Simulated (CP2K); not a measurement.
**PM6 run of SiBrCl3 (bromotrichlorosilane)**

What is the vertical ionisation energy of SiBrCl3 (bromotrichlorosilane) at PM6? 

The results are computed with CP2K 2026.2.

12 further runs of the same task are left out: 10 that didn't finish, 2 set aside as unsound or not needed.

## 1. The system as given

SiBrCl3 has 5 atoms, charge 0, and is taken as a singlet. SMILES: `Cl[Si](Cl)(Cl)Br`. The shape is that of a PBE0-D4/def2-TZVP optimisation.

Bond lengths: Cl1–Si2 2.023 Å, Si2–Cl3 2.023 Å, Si2–Cl4 2.023 Å, Si2–Br5 2.188 Å. Angles: Cl1–Si2–Cl3 109.3°, Cl1–Si2–Cl4 109.3°, Cl1–Si2–Br5 109.7°, Cl3–Si2–Cl4 109.3°, Cl3–Si2–Br5 109.7°, Cl4–Si2–Br5 109.7°.

## 2. The energy at PM6

calc.inp

```
&GLOBAL
 PROJECT_NAME calc
 RUN_TYPE ENERGY
 PRINT_LEVEL MEDIUM
&END GLOBAL
&FORCE_EVAL
 METHOD QS
 &DFT
  # Quickstep
  &QS
   METHOD PM6
   EPS_DEFAULT 1.0E-10
   &SE
    &COULOMB
     CUTOFF [angstrom] 50
     RC_RANGE [angstrom] 0
    &END COULOMB
    &EXCHANGE
     CUTOFF [angstrom] 50
     RC_RANGE [angstrom] 0
    &END EXCHANGE
   &END SE
  &END QS
  # cluster boundary conditions
  &POISSON
   PERIODIC NONE
   POISSON_SOLVER ANALYTIC
  &END POISSON
  # self-consistent field
  &SCF
   SCF_GUESS ATOMIC
   EPS_SCF 1.0E-07
   MAX_SCF 80
   &DIAGONALIZATION
    ALGORITHM STANDARD
   &END DIAGONALIZATION
   &MIXING
    METHOD DIRECT_P_MIXING
    ALPHA 0.4
   &END MIXING
  &END SCF
  &PRINT
   &MOMENTS
    PERIODIC F
    REFERENCE COM
    MAX_MOMENT 1
   &END MOMENTS
   &MO ON
    ENERGIES T
    OCCUPATION_NUMBERS T
    NDIGITS 6
    &EACH
     QS_SCF 0
    &END EACH
    ADD_LAST NUMERIC
   &END MO
   &HIRSHFELD OFF
   &END HIRSHFELD
  &END PRINT
 &END DFT
 &SUBSYS
  &CELL
   ABC 15 15.2 15.2
   PERIODIC NONE
  &END CELL
  &COORD
   UNIT bohr
   Cl    -1.6117474    -0.4113934     3.4423251
   Si     0.0064251    -0.0805023    -0.0060471
   Cl     3.1945820    -2.1886808    -0.1118718
   Cl    -2.4296209    -1.3411386    -2.6698051
   Br     0.9342806     3.8822534    -0.7330248
  &END COORD
  &TOPOLOGY
   &CENTER_COORDINATES
   &END CENTER_COORDINATES
  &END TOPOLOGY
 &END SUBSYS
&END FORCE_EVAL
```

On the command line:

```sh
$ OMP_NUM_THREADS=1 cp2k.psmp calc.inp > calc.out
```

The log of the run:

```text
CP2K| version string:                                       CP2K version 2026.2
[...]
 GLOBAL| Method name                                                        CP2K
[...]
 GLOBAL| Run type                                                         ENERGY
[...]
                             - Atoms:                                          5
[...]
                             - Spherical basis functions:                     45
[...]
 Number of electrons:                                                         32
[...]
     1 P_Mix/Diag. 0.40E+00    0.0     0.57516864       -36.6349805504 -3.66E+01
[...]
    17 DIIS/Diag.  0.31E-07    0.0     0.00000005       -39.3054301649 -7.11E-14
  *** SCF run converged in    17 steps ***
  Core-core repulsion energy [eV]:                           1722.21028002160710
  Core Hamiltonian energy [eV]:                             -1682.51208472610620
  Two-electron integral energy [eV]:                        -2218.50668631927238
  Electronic energy [eV]:                                   -2791.76542788574261
  Total energy [eV]:                                        -1069.55514786413505
  Atomic reference energy [eV]:                              1063.74846928849388
  Heat of formation [kcal/mol]:                              -133.90519964732110
[...]
 SE_DIPOLE| Moment [Debye]         -0.00559951      -0.02581665       0.00478194
 SE_DIPOLE| Derivative [a.u.]       0.00000000       0.00000000       0.00000000
 ENERGY| Total FORCE_EVAL ( QS ) energy [hartree]            -39.305430164899057
[...]
```

It took 0.22 s on 1 thread of Arm Neoverse V2, shared host.

## 3. The doublet cation

run.inp

```
&FORCE_EVAL
    METHOD QUICKSTEP
    &DFT
        CHARGE 1
        MULTIPLICITY 2
        SPIN_POLARIZED T
        &QS
            METHOD PM6
            EPS_DEFAULT 1.0E-10
            &SE
                &COULOMB
                    CUTOFF [angstrom] 50
                    RC_RANGE [angstrom] 0
                &END COULOMB
                &EXCHANGE
                    CUTOFF [angstrom] 50
                    RC_RANGE [angstrom] 0
                &END EXCHANGE
            &END SE
        &END QS
        &POISSON
            PERIODIC NONE
            POISSON_SOLVER ANALYTIC
        &END POISSON
        &SCF
            SCF_GUESS ATOMIC
            EPS_SCF 1.0E-07
            MAX_SCF 40
            &OT
                MINIMIZER CG
                PRECONDITIONER FULL_SINGLE_INVERSE
            &END OT
            &OUTER_SCF
                EPS_SCF 1.0E-07
                MAX_SCF 10
            &END OUTER_SCF
        &END SCF
        &PRINT
            &MOMENTS
                PERIODIC F
                REFERENCE COM
                MAX_MOMENT 1
            &END MOMENTS
            &MO_CUBES
                NLUMO 3
                NHOMO -1
                WRITE_CUBE F
            &END MO_CUBES
            &HIRSHFELD OFF
            &END HIRSHFELD
        &END PRINT
    &END DFT
    &SUBSYS
        &CELL
            ABC 15 15.2 15.2
            PERIODIC NONE
        &END CELL
        &COORD
            UNIT bohr
            Cl    -1.6117474    -0.4113934     3.4423251
            Si     0.0064251    -0.0805023    -0.0060471
            Cl     3.1945820    -2.1886808    -0.1118718
            Cl    -2.4296209    -1.3411386    -2.6698051
            Br     0.9342806     3.8822534    -0.7330248
        &END COORD
        &TOPOLOGY
            &CENTER_COORDINATES
            &END CENTER_COORDINATES
        &END TOPOLOGY
    &END SUBSYS
&END FORCE_EVAL

&GLOBAL
    PROJECT run
    RUN_TYPE ENERGY
    PRINT_LEVEL MEDIUM
&END GLOBAL
```

On the command line:

```sh
$ OMP_NUM_THREADS=1 cp2k.psmp -i run.inp -o run.out
```

The log of the run:

```text
CP2K| version string:                                       CP2K version 2026.2
[...]
 GLOBAL| Method name                                                        CP2K
[...]
 GLOBAL| Run type                                                         ENERGY
[...]
                             - Atoms:                                          5
[...]
                             - Spherical basis functions:                     45
[...]
 Number of electrons:                                                         16
[...]
     1 OT CG       0.80E-01    0.0     0.09110618       -36.4459704656 -3.64E+01
[...]
     9 OT CG       0.46E+00    0.0     0.00000005       -38.9129882465 -3.89E-12
  *** SCF run converged in     9 steps ***
  Core-core repulsion energy [eV]:                           1722.21028002160710
  Core Hamiltonian energy [eV]:                             -1633.47876409926516
  Two-electron integral energy [eV]:                        -2295.21555220560640
  Electronic energy [eV]:                                   -2781.08654020206814
  Total energy [eV]:                                        -1058.87626018046103
  Atomic reference energy [eV]:                              1063.74846928849388
  Heat of formation [kcal/mol]:                               112.35582008473388
[...]
 SE_DIPOLE| Moment [Debye]         -0.64597869      -3.24748881       0.34661406
 SE_DIPOLE| Derivative [a.u.]       0.00000000       0.00000000       0.00000000
 *** WARNING in qs_scf_post_se.F:140 :: Printing of MO cube files not ***
 *** implemented for Semi-Empirical method.                           ***
 ENERGY| Total FORCE_EVAL ( QS ) energy [hartree]            -38.912988246473766
[...]
```

It took 2.5 s on 1 thread of Arm Neoverse V2, shared host.

## 4. What came out

At PM6:

```
                                          quantity            value
                     singlet SiBrCl3: total energy     -39.30543 Eh
                    singlet SiBrCl3: dipole moment           0.03 D
                      singlet SiBrCl3: HOMO energy        -11.14 eV
                singlet SiBrCl3: heat of formation  -133.9 kcal/mol
                      doublet cation: total energy     -38.91299 Eh
                 doublet cation: heat of formation   112.4 kcal/mol
vertical ionisation energy (to the doublet cation)        10.679 eV
```

In words: Removing an electron at fixed nuclei costs 10.68 eV (246 kcal/mol).
